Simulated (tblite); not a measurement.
Settings test, tblite on KBr

Simulated with tblite 0.8.0. This is a test of settings. The cell was built from a prototype and was relaxed with r2SCAN in plane waves (unnamed code). Not every such cell is a known phase. All runs are without spin polarisation.

The symmetry is Fm-3m (No. 225, cubic); a = 6.604 Å in the conventional setting, 36.01 Å³ an atom. Around K lie 6 Br at 3.30 Å; around Br lie 6 K at 3.30 Å.

The base run uses GFN2-xTB on a cluster of 64 atoms.

```python
import json
from ase import Atoms
from ase.build import make_supercell
from ase.units import Bohr, GPa, Hartree
from tblite.interface import Calculator

atoms = Atoms(['K', 'Br'],
              cell=[[0.0, 3.30224781, 3.30224781], [3.30224781, 0.0, 3.30224781], [3.30224781, 3.30224781, 0.0]],
              scaled_positions=[[0.0, 0.0, 0.0], [0.5, 0.5, 0.5]],
              pbc=True)
cluster = make_supercell(atoms, [[-2, 2, 2], [2, -2, 2], [2, 2, -2]])
calc = Calculator('GFN2-xTB', cluster.numbers, cluster.positions / Bohr, lattice=cluster.cell[:] / Bohr, periodic=cluster.pbc)
calc.set('temperature', 0.02 / Hartree)
calc.set('max-iter', 150)
res = calc.singlepoint()
levels = res.get('orbital-energies') * Hartree
nv = round(res.get('orbital-occupations').sum() / 2)
cells = len(cluster) // len(atoms)
out = {'energy_per_cell': res.get('energy') * Hartree / cells, 'homo': levels[nv - 1], 'lumo': levels[nv],
       'stress': (-res.get('virial') * Hartree / cluster.get_volume() / GPa).tolist(), 'charges': res.get('charges')[:len(atoms)].tolist(), 'electrons': 2 * nv / cells}
json.dump(out, open('results.json', 'w'))
for key, value in out.items():
    print(key, value)
```

Command: `python run.py`. It took 3.9 s on 1 thread of Arm Neoverse V2 (shared host), peak memory 0.12 GiB.

It converged with a gap of 5.95 eV and a pressure of 2.25 GPa (positive in compression). xTB was fitted to molecules, so gaps, charges and pressures of solids can be far off.

Each further run moved one setting: mixer-damping (damping of the charge mixer); accuracy (scale of the thresholds); cluster (size of the cluster in conventional cells). Changes are from the base run, which isn't itself converged in every setting; energies of another Hamiltonian, functional, basis or charge aren't compared, and those at a high electronic temperature are mostly its entropy term.

| setting | how it ended | gap change (eV) | energy change (meV/atom) | pressure change (GPa) | time (s) |
| --- | --- | --- | --- | --- | --- |
| mixer-damping = 0.1 | converged | 0.00 | 0.0 | 0.00 | 4 |
| accuracy = 10.0 | converged | 0.00 | 0.0 | 0.00 | 3.9 |
| accuracy = 0.01 | converged | 0.00 | 0.0 | 0.00 | 4.1 |
| mixer-damping = 1.0 (poor on purpose) | converged | 0.00 | 0.0 | 0.00 | 4 |
| cluster = 1x1x1 (poor on purpose) | converged | -2.28 | 582.1 | -1.51 | 0.88 |

mixer-damping = 0.1 changes nothing that matters here. accuracy = 10.0 changes nothing that matters here. accuracy = 0.01 changes nothing that matters here. mixer-damping = 1.0 changes nothing that matters here.

The runs are scalar-relativistic, without spin-orbit coupling.
